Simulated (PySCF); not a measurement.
# C2H6O3Si: core binding energies at several levels of theory, part 2 of 4

PySCF 2.14.0. Atoms count from 0. The steps go on from the part before.

### Step 5. Core-electron binding energies: PBE0, X2C

Job settings and geometry (Å):

```
{"job": {"kind": "xps", "xc": "PBE0"}, "charge": 0, "multiplicity": 1}
O     -1.129687     1.518808    -0.335558
C     -1.769704     0.508829    -0.201187
C     -1.132324    -0.803060     0.149614
O      0.216090    -0.719290     0.391150
Si     1.347307     0.481363     0.058706
O      2.801940    -0.232221     0.419737
H     -2.879086     0.496423    -0.341334
H     -1.369555    -1.502823    -0.681805
H     -1.669890    -1.209095     1.030858
H      1.304571     0.834416    -1.389881
H      1.289205     1.637694     0.980611
H      3.030704    -1.015251    -0.088621
```

Method: delta-SCF UKS PBE0, pcX-2 on the ionised atom, pcseg-1 elsewhere, spin-free X2C.

The log of the run:

```text
ground state, core basis on atom 0 (O), 149 functions
  cycle   1  E = -595.05901113  |g| = 1.10e+00
  cycle   2  E = -594.46356289  |g| = 2.07e+00
  cycle   3  E = -595.27559864  |g| = 2.45e-01
  cycle   4  E = -595.28495464  |g| = 1.13e-01
  cycle   5  E = -595.28718870  |g| = 1.25e-02
  cycle   6  E = -595.28722039  |g| = 4.50e-03
  cycle   7  E = -595.28722550  |g| = 1.20e-03
  cycle   8  E = -595.28722496  |g| = 6.08e-04
  cycle   9  E = -595.28722427  |g| = 8.48e-05
  E(ground) = -595.28693363 Eh
hole in O 1s of atom 0
  cycle   1  E = -574.68359935  |g| = 2.23e+00
  cycle   2  E = -572.87324743  |g| = 2.43e+00
  cycle   3  E = -574.92459149  |g| = 1.14e+00
  cycle   4  E = -575.47911732  |g| = 2.71e-01
  cycle   5  E = -575.50538369  |g| = 1.19e-01
  cycle   6  E = -575.50979846  |g| = 5.56e-02
  cycle   7  E = -575.51107698  |g| = 1.64e-02
  cycle   8  E = -575.51117323  |g| = 5.89e-03
  cycle   9  E = -575.51118797  |g| = 1.12e-03
  cycle  10  E = -575.51118983  |g| = 5.72e-04
  cycle  11  E = -575.51118966  |g| = 2.20e-04
  E(ion) = -575.51092871 Eh   <S^2> = 0.7618   hole on atom = 1.000   binding energy = 538.133 eV
ground state, core basis on atom 1 (C), 149 functions
  cycle   1  E = -595.26484359  |g| = 8.31e-02
  cycle   2  E = -595.26276239  |g| = 1.21e-01
  cycle   3  E = -595.26539757  |g| = 2.45e-02
  cycle   4  E = -595.26551110  |g| = 2.50e-03
  cycle   5  E = -595.26551291  |g| = 3.82e-04
  E(ground) = -595.26525129 Eh
hole in C 1s of atom 1
  cycle   1  E = -583.93225462  |g| = 1.50e+00
  cycle   2  E = -581.66803078  |g| = 2.31e+00
  cycle   3  E = -584.09273977  |g| = 9.24e-01
  cycle   4  E = -584.39942389  |g| = 4.07e-01
  cycle   5  E = -584.44142953  |g| = 2.70e-01
  cycle   6  E = -584.46762829  |g| = 8.94e-02
  cycle   7  E = -584.47103528  |g| = 2.76e-02
  cycle   8  E = -584.47134340  |g| = 1.30e-02
  cycle   9  E = -584.47145305  |g| = 4.23e-03
  cycle  10  E = -584.47151339  |g| = 2.90e-03
  cycle  11  E = -584.47155559  |g| = 1.69e-03
  cycle  12  E = -584.47157443  |g| = 9.49e-04
  cycle  13  E = -584.47157889  |g| = 4.95e-04
  E(ion) = -584.47131225 Eh   <S^2> = 0.8022   hole on atom = 1.000   binding energy = 293.718 eV
ground state, core basis on atom 2 (C), 149 functions
  cycle   1  E = -595.26353481  |g| = 6.00e-02
  cycle   2  E = -595.26352929  |g| = 2.06e-02
  cycle   3  E = -595.26355147  |g| = 1.80e-02
  cycle   4  E = -595.26361479  |g| = 3.36e-03
  cycle   5  E = -595.26361705  |g| = 5.49e-04
  cycle   6  E = -595.26361603  |g| = 2.01e-04
  E(ground) = -595.26313176 Eh
hole in C 1s of atom 2
  cycle   1  E = -583.96141699  |g| = 1.51e+00
  cycle   2  E = -582.88906188  |g| = 2.11e+00
  cycle   3  E = -584.38539151  |g| = 5.57e-01
  cycle   4  E = -584.44675670  |g| = 4.08e-01
  cycle   5  E = -584.50571943  |g| = 9.13e-02
  cycle   6  E = -584.50825352  |g| = 4.34e-02
  cycle   7  E = -584.50896485  |g| = 5.04e-03
  cycle   8  E = -584.50897990  |g| = 2.38e-03
  cycle   9  E = -584.50898337  |g| = 1.39e-03
  cycle  10  E = -584.50898467  |g| = 4.58e-04
  E(ion) = -584.50849234 Eh   <S^2> = 0.7641   hole on atom = 1.000   binding energy = 292.649 eV
ground state, core basis on atom 3 (O), 149 functions
  cycle   1  E = -595.29195953  |g| = 9.36e-02
  cycle   2  E = -595.29173508  |g| = 5.14e-02
  cycle   3  E = -595.29186760  |g| = 4.43e-02
  cycle   4  E = -595.29218933  |g| = 5.44e-03
  cycle   5  E = -595.29219355  |g| = 1.46e-03
  cycle   6  E = -595.29219596  |g| = 3.07e-04
  E(ground) = -595.29212894 Eh
hole in O 1s of atom 3
  cycle   1  E = -574.71130516  |g| = 2.24e+00
  cycle   2  E = -574.42686227  |g| = 2.09e+00
  cycle   3  E = -575.49867682  |g| = 3.30e-01
  cycle   4  E = -575.52136580  |g| = 1.74e-01
  cycle   5  E = -575.53231924  |g| = 4.21e-02
  cycle   6  E = -575.53290191  |g| = 1.29e-02
  cycle   7  E = -575.53296269  |g| = 4.75e-03
  cycle   8  E = -575.53297088  |g| = 1.39e-03
  cycle   9  E = -575.53297195  |g| = 3.12e-04
  E(ion) = -575.53307539 Eh   <S^2> = 0.7579   hole on atom = 1.000   binding energy = 537.671 eV
ground state, core basis on atom 4 (Si), 160 functions
  cycle   1  E = -595.33938735  |g| = 2.19e-01
  cycle   2  E = -595.33888152  |g| = 9.04e-02
  cycle   3  E = -595.33890827  |g| = 8.59e-02
  cycle   4  E = -595.34023591  |g| = 1.00e-02
  cycle   5  E = -595.34025086  |g| = 1.94e-03
  cycle   6  E = -595.34025273  |g| = 4.96e-04
  E(ground) = -595.34033738 Eh
hole in Si 1s of atom 4
  cycle   1  E = -526.45835932  |g| = 4.38e+00
  cycle   2  E = -526.82997408  |g| = 1.92e+00
  cycle   3  E = -527.31794125  |g| = 6.66e-01
  cycle   4  E = -527.48654650  |g| = 2.86e-01
  cycle   5  E = -527.51511292  |g| = 8.19e-02
  cycle   6  E = -527.51805323  |g| = 1.07e-02
  cycle   7  E = -527.51809702  |g| = 4.09e-03
  cycle   8  E = -527.51810482  |g| = 1.31e-03
  cycle   9  E = -527.51810597  |g| = 4.85e-04
  E(ion) = -527.51817526 Eh   <S^2> = 0.7517   hole on atom = 1.000   binding energy = 1845.535 eV
hole in Si 2p of atom 4
  cycle   1  E = -591.07681781  |g| = 1.23e+00
  cycle   2  E = -591.09916442  |g| = 9.57e-01
  cycle   3  E = -591.36344907  |g| = 2.62e-01
  cycle   4  E = -591.38958120  |g| = 9.08e-02
  cycle   5  E = -591.39233921  |g| = 2.68e-02
  cycle   6  E = -591.39266667  |g| = 4.95e-03
  cycle   7  E = -591.39267841  |g| = 1.18e-03
  cycle   8  E = -591.39267805  |g| = 1.04e-03
  cycle   9  E = -591.39267883  |g| = 2.75e-04
  E(ion) = -591.39274681 Eh   <S^2> = 0.7526   hole on atom = 1.003   binding energy = 107.419 eV
  2p3/2 = 107.257 eV   2p1/2 = 107.878 eV
ground state, core basis on atom 5 (O), 149 functions
  cycle   1  E = -595.29192866  |g| = 9.10e-02
  cycle   2  E = -595.29188587  |g| = 3.07e-02
  cycle   3  E = -595.29181894  |g| = 3.68e-02
  cycle   4  E = -595.29204685  |g| = 2.58e-03
  cycle   5  E = -595.29205105  |g| = 1.03e-03
  cycle   6  E = -595.29204953  |g| = 1.71e-04
  E(ground) = -595.29187427 Eh
hole in O 1s of atom 5
  cycle   1  E = -574.73038919  |g| = 2.23e+00
  cycle   2  E = -574.45187406  |g| = 2.04e+00
  cycle   3  E = -575.49065162  |g| = 3.57e-01
  cycle   4  E = -575.50155185  |g| = 2.96e-01
  cycle   5  E = -575.53374812  |g| = 6.82e-02
  cycle   6  E = -575.53549151  |g| = 1.75e-02
  cycle   7  E = -575.53562709  |g| = 5.23e-03
  cycle   8  E = -575.53563720  |g| = 2.42e-03
  cycle   9  E = -575.53563926  |g| = 4.72e-04
  E(ion) = -575.53552767 Eh   <S^2> = 0.7577   hole on atom = 1.000   binding energy = 537.598 eV
```

Wall time 57 s (1 thread of Arm Neoverse V1, shared host); peak memory 0.66 GiB.

Binding energies by hole, beside the orbital energy of the ground state; the difference holds orbital relaxation and, for a density functional, its self-interaction error:

```csv
hole,stands for,environment,ΔSCF (eV; 2p as the shell's mean),−ε (eV),⟨S²⟩
O1s on O0,O0,aldehyde oxygen,538.13,523.8,0.762
C1s on C1,C1,aldehyde carbonyl carbon,293.72,281.4,0.802
C1s on C2,C2,"sp3 CH2 bonded to O, α to a carbonyl",292.65,280.6,0.764
O1s on O3,O3,"oxygen bonded to C, Si",537.67,523.2,0.758
Si1s on Si4,Si4,"silicon bonded to 2 O, 2 H",1845.54,1807.3,0.752
Si2p on Si4,Si4,"silicon bonded to 2 O, 2 H",107.46,100.1,0.753
O1s on O5,O5,"oxygen bonded to Si, H",537.60,522.7,0.758
```

With the spin-orbit splitting: Si4 2p3/2 107.26, 2p1/2 107.88 eV. The table gives each 2p level as the mean over the whole 2p shell (two parts 2p3/2, one part 2p1/2), which differs a little from the single hole in the log.

### Step 6. Core holes by ΔSCF: PBE, X2C

The job, as its differences from that of step 5:

```diff
@@ -1,2 +1,2 @@
-{"job": {"kind": "xps", "xc": "PBE0"}, "charge": 0, "multiplicity": 1}
+{"job": {"kind": "xps", "xc": "PBE"}, "charge": 0, "multiplicity": 1}
 O     -1.129687     1.518808    -0.335558
```

With the program's defaults for keys left out, this is: delta-SCF UKS PBE, pcX-2 on the ionised atom, pcseg-1 elsewhere, spin-free X2C.

The log of the run:

```text
ground state, core basis on atom 0 (O), 149 functions
  cycle   1  E = -594.97607811  |g| = 1.24e+00
  cycle   2  E = -593.31322393  |g| = 3.07e+00
  cycle   3  E = -595.22444673  |g| = 4.21e-01
  cycle   4  E = -595.24853200  |g| = 2.67e-01
  cycle   5  E = -595.26135942  |g| = 4.71e-02
  cycle   6  E = -595.26184413  |g| = 1.59e-02
  cycle   7  E = -595.26190447  |g| = 2.91e-03
  cycle   8  E = -595.26190751  |g| = 1.63e-03
  cycle   9  E = -595.26190674  |g| = 3.35e-04
  E(ground) = -595.26151775 Eh
hole in O 1s of atom 0
  cycle   1  E = -574.66862230  |g| = 2.25e+00
  cycle   2  E = -572.19533588  |g| = 2.77e+00
  cycle   3  E = -574.66543575  |g| = 1.34e+00
  cycle   4  E = -575.45175605  |g| = 3.68e-01
  cycle   5  E = -575.40475369  |g| = 3.94e-01
  cycle   6  E = -575.48005106  |g| = 1.97e-01
  cycle   7  E = -575.49833280  |g| = 4.06e-02
  cycle   8  E = -575.49913902  |g| = 2.90e-02
  cycle   9  E = -575.49968285  |g| = 8.17e-03
  cycle  10  E = -575.49971611  |g| = 2.76e-03
  cycle  11  E = -575.49972180  |g| = 9.73e-04
  cycle  12  E = -575.49972291  |g| = 3.27e-04
  E(ion) = -575.49936229 Eh   <S^2> = 0.7786   hole on atom = 1.000   binding energy = 537.756 eV
ground state, core basis on atom 1 (C), 149 functions
  cycle   1  E = -595.23877051  |g| = 9.84e-02
  cycle   2  E = -595.23226028  |g| = 1.95e-01
  cycle   3  E = -595.23921004  |g| = 4.60e-02
  cycle   4  E = -595.23960915  |g| = 9.40e-03
  cycle   5  E = -595.23962919  |g| = 1.35e-03
  cycle   6  E = -595.23963048  |g| = 5.88e-04
  cycle   7  E = -595.23963122  |g| = 1.19e-04
  E(ground) = -595.23928624 Eh
hole in C 1s of atom 1
  cycle   1  E = -583.92666698  |g| = 1.52e+00
  cycle   2  E = -578.89828805  |g| = 3.16e+00
  cycle   3  E = -583.84402667  |g| = 1.19e+00
  cycle   4  E = -584.26094078  |g| = 7.13e-01
  cycle   5  E = -584.26705397  |g| = 6.83e-01
  cycle   6  E = -584.04023950  |g| = 7.48e-01
  cycle   7  E = -584.46813978  |g| = 1.12e-01
  cycle   8  E = -584.22969884  |g| = 5.46e-01
  cycle   9  E = -584.29736425  |g| = 4.43e-01
  cycle  10  E = -584.29289905  |g| = 4.45e-01
  cycle  11  E = -584.29274717  |g| = 4.45e-01
  cycle  12  E = -584.24964888  |g| = 5.11e-01
  cycle  13  E = -584.25486093  |g| = 5.04e-01
  cycle  14  E = -584.26766807  |g| = 4.87e-01
  cycle  15  E = -584.29685783  |g| = 4.52e-01
  cycle  16  E = -584.46899499  |g| = 1.08e-01
  cycle  17  E = -584.47065615  |g| = 7.39e-02
  cycle  18  E = -584.29599241  |g| = 4.44e-01
  cycle  19  E = -584.29616987  |g| = 4.44e-01
  cycle  20  E = -584.31780342  |g| = 4.22e-01
  cycle  21  E = -584.31411258  |g| = 4.22e-01
  cycle  22  E = -584.32069451  |g| = 4.18e-01
  cycle  23  E = -584.31116223  |g| = 4.26e-01
  cycle  24  E = -584.32235171  |g| = 4.16e-01
  cycle  25  E = -584.32258739  |g| = 4.16e-01
  cycle  26  E = -584.30301071  |g| = 4.34e-01
  cycle  27  E = -584.33073226  |g| = 3.92e-01
  cycle  28  E = -584.43463740  |g| = 2.78e-01
  cycle  29  E = -584.44884347  |g| = 1.95e-01
  cycle  30  E = -584.46254245  |g| = 1.31e-01
  cycle  31  E = -584.29268362  |g| = 4.42e-01
  cycle  32  E = -584.29624628  |g| = 4.35e-01
  cycle  33  E = -584.31185260  |g| = 4.14e-01
  cycle  34  E = -584.28485021  |g| = 4.55e-01
  cycle  35  E = -584.28389211  |g| = 4.57e-01
  cycle  36  E = -584.29070914  |g| = 4.47e-01
  cycle  37  E = -584.26649224  |g| = 4.80e-01
  cycle  38  E = -584.26632111  |g| = 4.80e-01
  cycle  39  E = -584.46499147  |g| = 1.21e-01
  cycle  40  E = -584.46916841  |g| = 8.45e-02
  cycle  41  E = -584.35956814  |g| = 3.79e-01
  cycle  42  E = -584.28865064  |g| = 4.48e-01
  cycle  43  E = -584.29205930  |g| = 4.46e-01
  cycle  44  E = -584.31236835  |g| = 4.23e-01
  cycle  45  E = -584.29174484  |g| = 4.44e-01
  cycle  46  E = -584.32705482  |g| = 4.01e-01
  cycle  47  E = -584.47050564  |g| = 7.62e-02
  cycle  48  E = -584.47306524  |g| = 5.66e-02
  cycle  49  E = -584.30858805  |g| = 4.16e-01
  cycle  50  E = -584.47110513  |g| = 7.04e-02
hole again with damping 0.5
  cycle   1  E = -583.92666698  |g| = 1.52e+00
  cycle   2  E = -578.89828805  |g| = 3.16e+00
  cycle   3  E = -566.94500090  |g| = 4.19e+00
  cycle   4  E = -523.79225518  |g| = 7.72e+00
  cycle   5  E = -490.79052336  |g| = 7.35e+00
  cycle   6  E = -563.73894794  |g| = 5.24e+00
  cycle   7  E = -583.80375701  |g| = 1.31e+00
  cycle   8  E = -582.27687658  |g| = 1.64e+00
  cycle   9  E = -584.33842863  |g| = 4.89e-01
  cycle  10  E = -584.40625836  |g| = 3.80e-01
  cycle  11  E = -584.43136268  |g| = 2.78e-01
  cycle  12  E = -584.46685365  |g| = 1.23e-01
  cycle  13  E = -584.25319860  |g| = 5.07e-01
  cycle  14  E = -584.47516197  |g| = 3.81e-02
  cycle  15  E = -584.29050402  |g| = 4.43e-01
  cycle  16  E = -584.29594526  |g| = 4.35e-01
  cycle  17  E = -584.29659230  |g| = 4.34e-01
  cycle  18  E = -584.29613403  |g| = 4.35e-01
  cycle  19  E = -584.29427170  |g| = 4.39e-01
  cycle  20  E = -584.32153414  |g| = 4.10e-01
  cycle  21  E = -584.29508000  |g| = 4.37e-01
  cycle  22  E = -584.29548270  |g| = 4.37e-01
  cycle  23  E = -584.30472967  |g| = 4.21e-01
  cycle  24  E = -584.47263096  |g| = 6.34e-02
  cycle  25  E = -584.46996862  |g| = 8.36e-02
  cycle  26  E = -584.29566744  |g| = 4.40e-01
  cycle  27  E = -584.31407848  |g| = 4.16e-01
  cycle  28  E = -584.30685038  |g| = 4.22e-01
  cycle  29  E = -584.35038942  |g| = 3.83e-01
  cycle  30  E = -584.46934077  |g| = 9.53e-02
  cycle  31  E = -584.47555678  |g| = 2.43e-02
  cycle  32  E = -584.39306596  |g| = 3.19e-01
  cycle  33  E = -584.36685205  |g| = 3.60e-01
  cycle  34  E = -584.47078276  |g| = 7.45e-02
  cycle  35  E = -584.47187599  |g| = 6.50e-02
  cycle  36  E = -584.47290916  |g| = 5.72e-02
  cycle  37  E = -584.47589575  |g| = 1.05e-02
  cycle  38  E = -584.47592130  |g| = 7.06e-03
  cycle  39  E = -584.31181883  |g| = 4.08e-01
  cycle  40  E = -584.47444010  |g| = 4.22e-02
  cycle  41  E = -584.47335798  |g| = 5.25e-02
  cycle  42  E = -584.47501912  |g| = 3.17e-02
  cycle  43  E = -584.46024392  |g| = 1.39e-01
  cycle  44  E = -584.47581749  |g| = 1.26e-02
  cycle  45  E = -584.47595640  |g| = 1.00e-03
  cycle  46  E = -584.47588461  |g| = 9.05e-03
  cycle  47  E = -584.47526161  |g| = 2.76e-02
  cycle  48  E = -584.47518538  |g| = 2.90e-02
  cycle  49  E = -584.47537172  |g| = 2.53e-02
  cycle  50  E = -584.47573307  |g| = 1.58e-02
  cycle  51  E = -584.47575058  |g| = 1.52e-02
  cycle  52  E = -584.47578800  |g| = 1.37e-02
  cycle  53  E = -584.47577850  |g| = 1.41e-02
  cycle  54  E = -584.47595749  |g| = 5.61e-04
  cycle  55  E = -584.47579726  |g| = 1.35e-02
  cycle  56  E = -584.47595428  |g| = 1.97e-03
  cycle  57  E = -584.47595667  |g| = 1.13e-03
  cycle  58  E = -584.47595678  |g| = 1.15e-03
  cycle  59  E = -584.47595767  |g| = 4.10e-04
  E(ion) = -584.47561119 Eh   <S^2> = 0.9030   hole on atom = 1.000   binding energy = 292.895 eV
ground state, core basis on atom 2 (C), 149 functions
  cycle   1  E = -595.23784616  |g| = 7.46e-02
  cycle   2  E = -595.23766115  |g| = 3.84e-02
  cycle   3  E = -595.23753382  |g| = 4.66e-02
  cycle   4  E = -595.23790175  |g| = 1.62e-02
  cycle   5  E = -595.23795701  |g| = 2.01e-03
  cycle   6  E = -595.23795725  |g| = 5.80e-04
  cycle   7  E = -595.23795723  |g| = 6.37e-05
  E(ground) = -595.23734686 Eh
hole in C 1s of atom 2
  cycle   1  E = -583.95107858  |g| = 1.52e+00
  cycle   2  E = -579.50511557  |g| = 3.30e+00
  cycle   3  E = -583.99262104  |g| = 1.12e+00
  cycle   4  E = -584.37955396  |g| = 5.72e-01
  cycle   5  E = -584.45999005  |g| = 3.25e-01
  cycle   6  E = -584.49438754  |g| = 1.37e-01
  cycle   7  E = -584.50153638  |g| = 2.76e-02
  cycle   8  E = -584.50178300  |g| = 1.35e-02
  cycle   9  E = -584.50184996  |g| = 2.81e-03
  cycle  10  E = -584.50185371  |g| = 4.66e-04
  E(ion) = -584.50124072 Eh   <S^2> = 0.7615   hole on atom = 1.000   binding energy = 292.144 eV
ground state, core basis on atom 3 (O), 149 functions
  cycle   1  E = -595.26574174  |g| = 1.17e-01
  cycle   2  E = -595.26478184  |g| = 8.54e-02
  cycle   3  E = -595.26487666  |g| = 8.34e-02
  cycle   4  E = -595.26602901  |g| = 1.11e-02
  cycle   5  E = -595.26605471  |g| = 3.79e-03
  cycle   6  E = -595.26605687  |g| = 9.88e-04
  cycle   7  E = -595.26605746  |g| = 2.56e-04
  E(ground) = -595.26593571 Eh
hole in O 1s of atom 3
  cycle   1  E = -574.69378225  |g| = 2.26e+00
  cycle   2  E = -573.25049285  |g| = 2.75e+00
  cycle   3  E = -575.26094006  |g| = 7.77e-01
  cycle   4  E = -575.22975162  |g| = 8.42e-01
  cycle   5  E = -575.48657399  |g| = 2.73e-01
  cycle   6  E = -575.51398001  |g| = 1.02e-01
  cycle   7  E = -575.51737569  |g| = 3.68e-02
  cycle   8  E = -575.51791077  |g| = 8.10e-03
  cycle   9  E = -575.51793661  |g| = 1.01e-03
  cycle  10  E = -575.51793729  |g| = 3.40e-04
  E(ion) = -575.51807687 Eh   <S^2> = 0.7564   hole on atom = 1.000   binding energy = 537.367 eV
ground state, core basis on atom 4 (Si), 160 functions
  cycle   1  E = -595.31388131  |g| = 2.77e-01
  cycle   2  E = -595.31238957  |g| = 1.22e-01
  cycle   3  E = -595.31035054  |g| = 1.56e-01
  cycle   4  E = -595.31477385  |g| = 2.60e-02
  cycle   5  E = -595.31488727  |g| = 7.83e-03
  cycle   6  E = -595.31489774  |g| = 2.30e-03
  cycle   7  E = -595.31489910  |g| = 6.32e-04
  cycle   8  E = -595.31489808  |g| = 1.93e-04
  E(ground) = -595.31501096 Eh
hole in Si 1s of atom 4
  cycle   1  E = -526.46843877  |g| = 4.42e+00
  cycle   2  E = -525.75941021  |g| = 2.61e+00
  cycle   3  E = -524.60607207  |g| = 1.73e+00
  cycle   4  E = -526.47532736  |g| = 1.27e+00
  cycle   5  E = -527.39009778  |g| = 5.80e-01
  cycle   6  E = -527.45398994  |g| = 4.64e-01
  cycle   7  E = -527.53591543  |g| = 9.11e-02
  cycle   8  E = -527.53845814  |g| = 5.89e-02
  cycle   9  E = -527.53970857  |g| = 1.28e-02
  cycle  10  E = -527.53978441  |g| = 4.93e-03
  cycle  11  E = -527.53979291  |g| = 2.81e-03
  cycle  12  E = -527.53979620  |g| = 6.90e-04
  cycle  13  E = -527.53979576  |g| = 2.30e-04
  E(ion) = -527.53988115 Eh   <S^2> = 0.7513   hole on atom = 1.000   binding energy = 1844.255 eV
hole in Si 2p of atom 4
  cycle   1  E = -591.06264581  |g| = 1.24e+00
  cycle   2  E = -590.54961759  |g| = 1.46e+00
  cycle   3  E = -591.26833373  |g| = 4.92e-01
  cycle   4  E = -591.35819038  |g| = 2.55e-01
  cycle   5  E = -591.37481108  |g| = 1.42e-01
  cycle   6  E = -591.38205742  |g| = 6.15e-02
  cycle   7  E = -591.38358273  |g| = 1.21e-02
  cycle   8  E = -591.38364601  |g| = 2.83e-03
  cycle   9  E = -591.38364957  |g| = 5.66e-04
  cycle  10  E = -591.38365027  |g| = 5.01e-04
  cycle  11  E = -591.38364950  |g| = 7.21e-05
  E(ion) = -591.38373290 Eh   <S^2> = 0.7516   hole on atom = 1.002   binding energy = 106.976 eV
  2p3/2 = 106.818 eV   2p1/2 = 107.447 eV
ground state, core basis on atom 5 (O), 149 functions
  cycle   1  E = -595.26621273  |g| = 1.14e-01
  cycle   2  E = -595.26596340  |g| = 4.87e-02
  cycle   3  E = -595.26548609  |g| = 7.24e-02
  cycle   4  E = -595.26639238  |g| = 7.86e-03
  cycle   5  E = -595.26640819  |g| = 2.99e-03
  cycle   6  E = -595.26640916  |g| = 7.95e-04
  cycle   7  E = -595.26641030  |g| = 1.69e-04
  E(ground) = -595.26619302 Eh
hole in O 1s of atom 5
  cycle   1  E = -574.71227145  |g| = 2.24e+00
  cycle   2  E = -572.08025322  |g| = 2.80e+00
  cycle   3  E = -574.48062180  |g| = 1.40e+00
  cycle   4  E = -575.31889163  |g| = 6.96e-01
  cycle   5  E = -575.45722074  |g| = 3.97e-01
  cycle   6  E = -575.51064900  |g| = 1.42e-01
  cycle   7  E = -575.52001938  |g| = 3.60e-02
  cycle   8  E = -575.52042272  |g| = 1.85e-02
  cycle   9  E = -575.52054758  |g| = 4.01e-03
  cycle  10  E = -575.52055432  |g| = 1.12e-03
  cycle  11  E = -575.52055510  |g| = 1.71e-04
  E(ion) = -575.52042051 Eh   <S^2> = 0.7563   hole on atom = 1.000   binding energy = 537.310 eV
```

It took 44 s on 1 thread of Arm Neoverse V1, shared host; peak memory 0.54 GiB.

The holes in one table. −ε is the ground-state orbital energy:

```csv
hole,stands for,environment,ΔSCF (eV; 2p as the shell's mean),−ε (eV),⟨S²⟩
O1s on O0,O0,aldehyde oxygen,537.76,511.4,0.779
C1s on C1,C1,aldehyde carbonyl carbon,292.89 (doubtful),272.0,0.903
C1s on C2,C2,"sp3 CH2 bonded to O, α to a carbonyl",292.14,271.3,0.762
O1s on O3,O3,"oxygen bonded to C, Si",537.37,510.8,0.756
Si1s on Si4,Si4,"silicon bonded to 2 O, 2 H",1844.26,1784.1,0.751
Si2p on Si4,Si4,"silicon bonded to 2 O, 2 H",107.03,94.5,0.752
O1s on O5,O5,"oxygen bonded to Si, H",537.31,510.3,0.756
```

Doubtful: the ion did not converge, its hole moved, or its ⟨S²⟩ is well above 0.75.

With the spin-orbit splitting: Si4 2p3/2 106.82, 2p1/2 107.45 eV. The table gives each 2p level as the mean over the whole 2p shell (two parts 2p3/2, one part 2p1/2), which differs a little from the single hole in the log.

[end of part 2 of 4]
